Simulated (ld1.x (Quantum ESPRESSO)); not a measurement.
**Pt: generating and testing an ultrasoft potential**

Do these settings give a usable potential? It is generated, then checked for transferability, scattering, ghosts and hardness.

The numbers are computed with ld1.x (Quantum ESPRESSO) 7.5 (PBEsol, scalar-relativistic, spin-unpolarised reference atom).

### 1 The atom and the settings

Typed settings, in words:

```
element                 : platinum (Pt, Z = 78)
type                    : ultrasoft
frozen core             : [Xe] 4f14
valence charge          : 10
reference configuration : 5d9 6s0 6p1
partial waves           : 6s (bound, empty): rcut 2.25, rcutus 2.75 bohr; 6s channel at 0.6 Ry: rcut 2.25, rcutus 2.75 bohr; 6p (bound): rcut 3.10, rcutus 4.20 bohr; 6p channel at 0.6 Ry: rcut 3.10, rcutus 4.20 bohr; 5d (bound): rcut 1.90, rcutus 2.40 bohr; 5d channel at 1.75 Ry: rcut 1.90, rcutus 2.40 bohr
local potential         : all-electron potential smoothed inside 3.30 bohr (lloc = -1)
core correction         : not asked for
augmentation charge     : PSQ, inside the norm-conserving radii
```

An earlier all-electron run gives the scale for the radii.

All-electron outer shells of the reference configuration (PBEsol, scalar-relativistic, ld1.x):

```json
{"shell": "4f", "level (eV)": "-72.17", "outermost node (bohr)": "–", "outermost maximum (bohr)": "0.38"}
{"shell": "5p", "level (eV)": "-58.12", "outermost node (bohr)": "0.53", "outermost maximum (bohr)": "0.98"}
{"shell": "5d", "level (eV)": "-8.14", "outermost node (bohr)": "0.57", "outermost maximum (bohr)": "1.26"}
{"shell": "6s", "level (eV)": "-7.17", "outermost node (bohr)": "1.14", "outermost maximum (bohr)": "2.32"}
{"shell": "6p", "level (eV)": "-1.82", "outermost node (bohr)": "1.36", "outermost maximum (bohr)": "3.42"}
```

### 2 Generation

Input file Pt.in:

```
 &input
   title='Pt', zed=78., rel=1, dft='PBESOL', iswitch=3,
   config='[Xe] 4f14 5d9 6s0 6p1',
   nld=3, rlderiv=4.55, eminld=-3.0, emaxld=5.0, deld=0.02
 /
 &inputp
   pseudotype=3, tm=.true., lloc=-1, rcloc=3.30,
   nlcc=.false.,
   which_augfun='PSQ', rmatch_augfun_nc=.true.,
   file_pseudopw='Pt.UPF', file_wfcaegen='ae.wfc', file_wfcncgen='nc.wfc', file_beta='beta', file_chi='chi', file_wfcusgen='us.wfc'
 /
6
6S  1  0   0.00   0.00  2.25  2.75  0.0
6S  1  0   0.00   0.60  2.25  2.75  0.0
6P  2  1   1.00   0.00  3.10  4.20  0.0
6P  2  1   0.00   0.60  3.10  4.20  0.0
5D  3  2   9.00   0.00  1.90  2.40  0.0
5D  3  2   0.00   1.75  1.90  2.40  0.0
 &test
   configts(1)='5d9 6s0 6p1'
 /
```

Run with:

```bash
ld1.x < Pt.in > Pt.out
```

What the program wrote to Pt.out (without the banner and most projector matrices):

```text
     Program LD1 v.7.5
     --------------------------- All-electron run ----------------------------

     Pt
     scalar relativistic calculation

     atomic number is 78.00
     dft =PBESOL   lsd =0 sic =0 latt =0  beta=0.20 tr2=1.0E-14
     Exchange-correlation= PBESOL
                           (   1   4  10   8   0   0   0)
     mesh =1277 r(mesh) =  98.81913 a.u. xmin = -7.00 dx = 0.01250
     1 Ry =  13.60569312 eV, c = 137.03599908

     n l     nl                  e(Ry)          e(Ha)          e(eV)
     1 0     1S 1( 2.00)     -5763.2778     -2881.6389    -78413.3895
     2 0     2S 1( 2.00)     -1012.5894      -506.2947    -13776.9800
     2 1     2P 1( 6.00)      -877.5707      -438.7854    -11939.9580
     3 0     3S 1( 2.00)      -237.9492      -118.9746     -3237.4635
     3 1     3P 1( 6.00)      -198.6395       -99.3198     -2702.6282
     4 0     4S 1( 2.00)       -51.2236       -25.6118      -696.9324
     4 1     4P 1( 6.00)       -38.3334       -19.1667      -521.5527
     3 2     3D 1(10.00)      -156.0253       -78.0127     -2122.8325
     5 0     5S 1( 2.00)        -7.6392        -3.8196      -103.9361
     5 1     5P 1( 6.00)        -4.2718        -2.1359       -58.1206
     4 2     4D 1(10.00)       -22.6895       -11.3447      -308.7062
     4 3     4F 1(14.00)        -5.3042        -2.6521       -72.1667
     5 2     5D 1( 9.00)        -0.5983        -0.2992        -8.1404
     6 0     6S 1( 0.00)        -0.5272        -0.2636        -7.1727
     6 1     6P 1( 1.00)        -0.1341        -0.0670        -1.8240

     final scf error:  6.0E-15 reached in  33 iterations

     Etot =  -36816.355703 Ry,  -18408.177852 Ha, -500912.037607 eV

     Ekin =   41067.789951 Ry,   20533.894975 Ha,  558755.747307 eV
     Encl =  -91498.842455 Ry,  -45749.421227 Ha,-1244905.171546 eV
     Eh   =   14312.603258 Ry,    7156.301629 Ha,  194732.887719 eV
     Exc  =    -697.906457 Ry,    -348.953229 Ha,   -9495.501088 eV

     normalization and overlap integrals

     s(1S/1S) =  1.000000  <r> =   0.0171  <r2> =    0.0004  r(max) =   0.0106
     s(2S/2S) =  1.000000  <r> =   0.0724  <r2> =    0.0062  r(max) =   0.0612
     s(2P/2P) =  1.000000  <r> =   0.0652  <r2> =    0.0052  r(max) =   0.0507
     s(3S/3S) =  1.000000  <r> =   0.1871  <r2> =    0.0401  r(max) =   0.1726
     s(3P/3P) =  1.000000  <r> =   0.1882  <r2> =    0.0411  r(max) =   0.1726
     s(4S/4S) =  1.000000  <r> =   0.4151  <r2> =    0.1945  r(max) =   0.3890
     s(4P/4P) =  1.000000  <r> =   0.4420  <r2> =    0.2221  r(max) =   0.4089
     s(3D/3D) =  1.000000  <r> =   0.1705  <r2> =    0.0340  r(max) =   0.1396
     s(5S/5S) =  1.000000  <r> =   0.9523  <r2> =    1.0182  r(max) =   0.8657
     s(5P/5P) =  1.000000  <r> =   1.1045  <r2> =    1.3819  r(max) =   0.9810
     s(4D/4D) =  1.000000  <r> =   0.4683  <r2> =    0.2536  r(max) =   0.4193
     s(4F/4F) =  1.000000  <r> =   0.5162  <r2> =    0.3248  r(max) =   0.3842
     s(5D/5D) =  1.000000  <r> =   1.6692  <r2> =    3.3620  r(max) =   1.2596
     s(6S/6S) =  1.000000  <r> =   2.8333  <r2> =    9.2183  r(max) =   2.3240
     s(6P/6P) =  1.000000  <r> =   4.5377  <r2> =   24.4761  r(max) =   3.4239

     ------------------------ End of All-electron run ------------------------

     --------------------- Generating US pseudopotential ---------------------

      Generating local potential from pseudized AE potential:
      Matching radius rcloc =   3.3000

      Local pseudo, rcloc= 3.298 Estimated cut-off energy=     2.27 Ry
      Wfc-us  6S rcutus= 2.768  Estimated cut-off energy=     6.14 Ry
      Wfc-us  6S rcutus= 2.768  Estimated cut-off energy=     9.04 Ry
      Wfc-us  6P rcutus= 4.235  Estimated cut-off energy=     4.29 Ry
      Wfc-us  6P rcutus= 4.235  Estimated cut-off energy=     7.82 Ry
      Wfc-us  5D rcutus= 2.383  Estimated cut-off energy=    20.82 Ry
      Wfc-us  5D rcutus= 2.383  Estimated cut-off energy=    38.36 Ry

     Q pseudized with Bessel functions
     Expected ecutrho=     144.7710 due to l1=  2   l2=  2

     ------------------- End of pseudopotential generation -------------------

     [... the all-electron block is printed once more ...]


     Computing logarithmic derivative in   4.53607
     Computing logarithmic derivative in   4.53607
     Computing the partial wave expansion
     R is outside the sphere for l=    0 j= 0.00
     R is outside the sphere for l=    0 j= 0.00
     R is outside the sphere for l=    1 j= 0.00
     R is outside the sphere for l=    1 j= 0.00
     R is outside the sphere for l=    2 j= 0.00
     R is outside the sphere for l=    2 j= 0.00

     ---------------------- Testing the pseudopotential ----------------------

     Pt
     scalar relativistic calculation

     atomic number is 78.00   valence charge is 10.00
     dft =PBESOL   lsd =0 sic =0 latt =0  beta=0.20 tr2=1.0E-14
     mesh =1277 r(mesh) =  98.81913 xmin = -7.00 dx = 0.01250

     n l     nl             e AE (Ry)        e PS (Ry)    De AE-PS (Ry)
     3 2     5D   1( 9.00)       -0.59831       -0.59831        0.00000
     1 0     6S   1( 0.00)       -0.52718       -0.52718        0.00000
     2 1     6P   1( 1.00)       -0.13406       -0.13406        0.00000

     eps = 2.7E-15  iter =  5

     Etot =  -36816.355703 Ry,  -18408.177852 Ha, -500912.037607 eV
     Etotps =   -51.949174 Ry,     -25.974587 Ha,    -706.804515 eV

     Ekin =      19.614714 Ry,       9.807357 Ha,     266.871777 eV
     Encl =    -105.446477 Ry,     -52.723239 Ha,   -1434.672412 eV
     Ehrt =      48.977194 Ry,      24.488597 Ha,     666.368666 eV
     Ecxc =      -8.366233 Ry,      -4.183116 Ha,    -113.828397 eV
     Epseu=      -6.728371 Ry,      -3.364185 Ha,     -91.544148 eV

     ---------------------- End of pseudopotential test ----------------------
```

Run time: 2.7 s. Hardware: 1 thread of Neoverse-V1, shared host. (Generation and the later configuration tests together.)

Partial waves on a coarse radial grid (AE all-electron, PS pseudo):

```
r (bohr)    6s AE   6s PS    5d AE   5d PS
   0.210   0.0038  0.1142  -0.0597  0.0064
   0.420   0.1051  0.2246  -0.3474  0.0475
   0.630  -0.2526  0.3279   0.1461  0.1420
   0.840  -0.2946  0.4209   0.5782  0.2835
   1.050  -0.1057  0.5013   0.7906  0.4433
   1.260   0.1388  0.5676   0.8444  0.5821
   1.470   0.3511  0.6190   0.8124  0.6672
   1.680   0.5055  0.6553   0.7420  0.6854
   1.890   0.6035  0.6772   0.6588  0.6461
   2.100   0.6553  0.6855   0.5753  0.5747
   2.310   0.6722  0.6813   0.4974  0.4974
   2.520   0.6643  0.6657   0.4273  0.4273
   2.730   0.6397  0.6397   0.3657  0.3657
   2.940   0.6044  0.6044   0.3121  0.3121
   3.150   0.5630  0.5630   0.2660  0.2660
   3.360   0.5186  0.5186   0.2264  0.2264
   3.570   0.4737  0.4737   0.1926  0.1926
   3.780   0.4297  0.4297   0.1638  0.1638
   3.990   0.3875  0.3875   0.1394  0.1394
   4.200   0.3479  0.3479   0.1185  0.1185
   4.410   0.3111  0.3111   0.1008  0.1008
   4.620   0.2772  0.2772   0.0858  0.0858
   4.830   0.2464  0.2464   0.0730  0.0730
   5.040   0.2183  0.2183   0.0621  0.0621
   5.250   0.1930  0.1930   0.0528  0.0528
   5.460   0.1703  0.1703   0.0450  0.0450
```

### 3 Configuration tests

Input file Pt.test.in:

```
 &input
   title='Pt', zed=78., rel=1, dft='PBESOL', iswitch=2,
   config='[Xe] 4f14 5d9 6s0 6p1'
 /
 &test
   file_pseudo='Pt.UPF', nconf=8,
   configts(1)='5d9 6s0 6p1',
   configts(2)='5d9 6s1 6p0',
   configts(3)='5d9 6s0 6p0',
   configts(4)='5d8 6s0 6p0',
   configts(5)='5d6 6s0 6p0',
   configts(6)='5d9 6s0.5 6p0',
   configts(7)='5d9.5 6s0.5 6p0',
   configts(8)='5d7 6s0 6p0'
 /
```

Run with:

```bash
ld1.x < Pt.test.in > Pt.test.out
```

Pt.test.out, the pseudopotential blocks, each with the warnings that came before it:

```text
     ---------------------- Testing the pseudopotential ----------------------

     Pt
     scalar relativistic calculation

     atomic number is 78.00   valence charge is 10.00
     dft =PBESOL   lsd =0 sic =0 latt =0  beta=0.20 tr2=1.0E-14
     mesh =1277 r(mesh) =  98.81913 xmin = -7.00 dx = 0.01250

     n l     nl             e AE (Ry)        e PS (Ry)    De AE-PS (Ry)
     3 2     5D   1( 9.00)       -0.59831       -0.59831        0.00000
     1 0     6S   1( 0.00)       -0.52718       -0.52718        0.00000
     2 1     6P   1( 1.00)       -0.13406       -0.13406        0.00000

     eps = 4.9E-15  iter =  6

     Etot =  -36816.355703 Ry,  -18408.177852 Ha, -500912.037607 eV
     Etotps =   -51.949174 Ry,     -25.974587 Ha,    -706.804517 eV

     Ekin =      19.614714 Ry,       9.807357 Ha,     266.871777 eV
     Encl =    -105.446478 Ry,     -52.723239 Ha,   -1434.672414 eV
     Ehrt =      48.977194 Ry,      24.488597 Ha,     666.368667 eV
     Ecxc =      -8.366233 Ry,      -4.183116 Ha,    -113.828397 eV
     Epseu=      -6.728371 Ry,      -3.364185 Ha,     -91.544150 eV

     ---------------------- End of pseudopotential test ----------------------

     Warning: convergence not achieved
     ---------------------- Testing the pseudopotential ----------------------

     Pt
     [...]
     n l     nl             e AE (Ry)        e PS (Ry)    De AE-PS (Ry)
     3 2     5D   1( 9.00)       -0.45326       -0.45223       -0.00104
     1 0     6S   1( 1.00)       -0.41873       -0.41861       -0.00012
     2 1     6P   1( 0.00)       -0.05721       -0.05755        0.00034

     eps = 5.0E-11  iter =201

     Etot =  -36816.733069 Ry,  -18408.366535 Ha, -500917.171929 eV
     Etotps =   -52.326558 Ry,     -26.163279 Ha,    -711.939090 eV
     dEtot_ae =      -0.377366 Ry
     dEtot_ps =      -0.377384 Ry,   Delta E=       0.000018 Ry

     [...]
     ---------------------- End of pseudopotential test ----------------------

     ---------------------- Testing the pseudopotential ----------------------

     Pt
     [...]
     n l     nl             e AE (Ry)        e PS (Ry)    De AE-PS (Ry)
     3 2     5D   1( 9.00)       -1.05345       -1.05412        0.00067
     1 0     6S   1( 0.00)       -0.94766       -0.94818        0.00052
     2 1     6P   1( 0.00)       -0.48245       -0.48324        0.00079

     eps = 9.0E-15  iter = 31

     Etot =  -36816.055030 Ry,  -18408.027515 Ha, -500907.946740 eV
     Etotps =   -51.648125 Ry,     -25.824063 Ha,    -702.708542 eV
     dEtot_ae =       0.300673 Ry
     dEtot_ps =       0.301049 Ry,   Delta E=      -0.000375 Ry

     [...]
     ---------------------- End of pseudopotential test ----------------------

     Warning: n=3, l=2 expected 0 nodes, found 1
     ---------------------- Testing the pseudopotential ----------------------

     Pt
     [...]
     n l     nl             e AE (Ry)        e PS (Ry)    De AE-PS (Ry)
     3 2     5D   1( 8.00)       -1.90428       -1.89265       -0.01163  !
     1 0     6S   1( 0.00)       -1.62648       -1.62547       -0.00101
     2 1     6P   1( 0.00)       -1.04624       -1.04415       -0.00209

     eps = 3.4E-15  iter = 11

     Etot =  -36814.585326 Ry,  -18407.292663 Ha, -500887.950396 eV
     Etotps =   -50.186204 Ry,     -25.093102 Ha,    -682.818088 eV
     dEtot_ae =       1.770377 Ry
     dEtot_ps =       1.762970 Ry,   Delta E=       0.007407 Ry

     [...]
     ---------------------- End of pseudopotential test ----------------------

     Warning: n=2, l=1 expected 0 nodes, found 1
     ---------------------- Testing the pseudopotential ----------------------

     Pt
     [...]
     n l     nl             e AE (Ry)        e PS (Ry)    De AE-PS (Ry)
     3 2     5D   1( 6.00)       -3.87780       -3.89157        0.01378  !
     1 0     6S   1( 0.00)       -3.18526       -3.17870       -0.00656  !
     2 1     6P   1( 0.00)       -2.40062       -2.35271       -0.04790  !

     eps = 6.5E-15  iter = 18

     Etot =  -36808.857436 Ry,  -18404.428718 Ha, -500810.018485 eV
     Etotps =   -44.467689 Ry,     -22.233845 Ha,    -605.013735 eV
     dEtot_ae =       7.498267 Ry
     dEtot_ps =       7.481484 Ry,   Delta E=       0.016783 Ry

     [...]
     ---------------------- End of pseudopotential test ----------------------

     ---------------------- Testing the pseudopotential ----------------------

     Pt
     [...]
     n l     nl             e AE (Ry)        e PS (Ry)    De AE-PS (Ry)
     3 2     5D   1( 9.00)       -0.74343       -0.74354        0.00012
     1 0     6S   1( 0.50)       -0.67585       -0.67596        0.00011
     2 1     6P   1( 0.00)       -0.25856       -0.25887        0.00031

     eps = 8.7E-15  iter = 79

     Etot =  -36816.460210 Ry,  -18408.230105 Ha, -500913.459495 eV
     Etotps =   -52.053613 Ry,     -26.026806 Ha,    -708.225483 eV
     dEtot_ae =      -0.104507 Ry
     dEtot_ps =      -0.104439 Ry,   Delta E=      -0.000068 Ry

     [...]
     ---------------------- End of pseudopotential test ----------------------
```

2 tests gave no usable energy difference (5d9.5 6s0.5 6p0; 5d7 6s0 6p0); the test run stopped with "negative rho".

Energies count from the reference configuration 5d9 6s0 6p1; the error is all-electron less pseudo. A star marks tests that logged a warning.

| valence configuration | charge | ΔE all-electron (eV) | error AE − PS (meV) |
| --- | --- | --- | --- |
| 5d9 6s1 6p0 * | 0 | -5.134 | +0.2 |
| 5d9 6s0 6p0 | +1 | 4.091 | -5.1 |
| 5d8 6s0 6p0 * | +2 | 24.087 | +101 |
| 5d6 6s0 6p0 * | +4 | 102.019 | +228 |
| 5d9 6s0.5 6p0 | +0.5 | -1.422 | -0.9 |

### 4 Logarithmic derivatives

Taken from the files of the generation run. The phase is arctan(r·u′/u) with u = r·R, unwrapped, with energies in Ry. A pole is an energy at which the radial function vanishes at the test radius. The pseudo phase is shifted by a multiple of π to meet the all-electron one at the reference energy. Levels narrower than the energy grid can be missing from the poles. Left out: p, where the overlap operator is not positive , so their phases aren't trusted. The last column is the largest difference on the grid between −1 and +1 Ry.

| channel | radius (bohr) | reference (Ry) | poles AE | poles PS | window around the reference with phases within 0.05 rad (Ry) | largest difference near zero (rad) |
| --- | --- | --- | --- | --- | --- | --- |
| s | 4.54 | -0.53 | -0.40, 1.91 | -0.40, 1.91, 4.52 | below 3.1 | 0.000 |
| d | 4.54 | -0.60 | -0.58, 1.33, 4.20 | -0.58, 1.33, 4.22 | the whole range | 0.002 |

Phases (rad) along the scan:

```
E (Ry)    d AE    d PS    s AE    s PS
 -3.00   1.444   1.444   1.436   1.436
 -2.52   1.433   1.433   1.422   1.422
 -2.04   1.417   1.417   1.401   1.401
 -1.56   1.395   1.395   1.368   1.368
 -1.08   1.358   1.358   1.294   1.294
 -0.60  -1.218  -1.218  -0.178  -0.178
 -0.12  -1.941  -1.941  -1.768  -1.768
  0.36  -2.799  -2.797  -2.134  -2.134
  0.84  -4.485  -4.484  -4.111  -4.112
  1.32  -4.709  -4.709  -4.577  -4.578
  1.80  -4.831  -4.831  -4.694  -4.695
  2.28  -5.081  -5.080  -4.767  -4.768
  2.76  -7.200  -7.192  -4.851  -4.859
  3.24  -7.700  -7.697  -5.075  -5.168
  3.72  -7.801  -7.798  -7.088  -7.466
  4.20  -7.854  -7.852  -7.670  -7.769
  4.68  -7.900  -7.896  -7.774  -7.907
```

### 5 Cutoff and ghost test in a Bessel basis

A separate test, outside the generator: the pseudo-atom's Hamiltonian at the reference potential is diagonalised in spherical Bessel functions j_l(qr) that vanish at 20 bohr, with q² up to the cutoff.

No cutoffs are read. The overlap operator is not positive in p (lowest eigenvalue -0.297), so the test is not defined there. The ghost test is not conclusive.

### 6 Summary of results

| quantity | value |
| --- | --- |
| cutoffs | not determined |
| bound ghosts | not determined |
| largest test error (AE − PS) | +228 meV, for 5d6 6s0 6p0 (one of 3 tests with a warning) (2 tests unsolved) |
| largest phase difference near zero energy, channels read | 0.002 rad |
| lowest eigenvalue of the overlap (Bessel basis) | -0.297 (p) |
| density cutoff estimated by the generator | 145 Ry |

The overlap operator is not positive definite in p, so a plane-wave run would break down once the basis is large enough. By total energies transferability is fair for so large an energy: the largest error is 228 meV on 102.0 eV, for 5d6 6s0 6p0. That test lies far up in energy; among those under 40 eV, nearer to bonding, the largest error is 101 meV. The test run broke off, so later configurations gave nothing; the verdict rests on few tests. No cutoffs are read. Ghosts could not be judged. Near zero energy the phases of the channels with partial waves that could be evaluated agree within 0.002 rad. These are tests on the free atom; a crystal test is still owed.
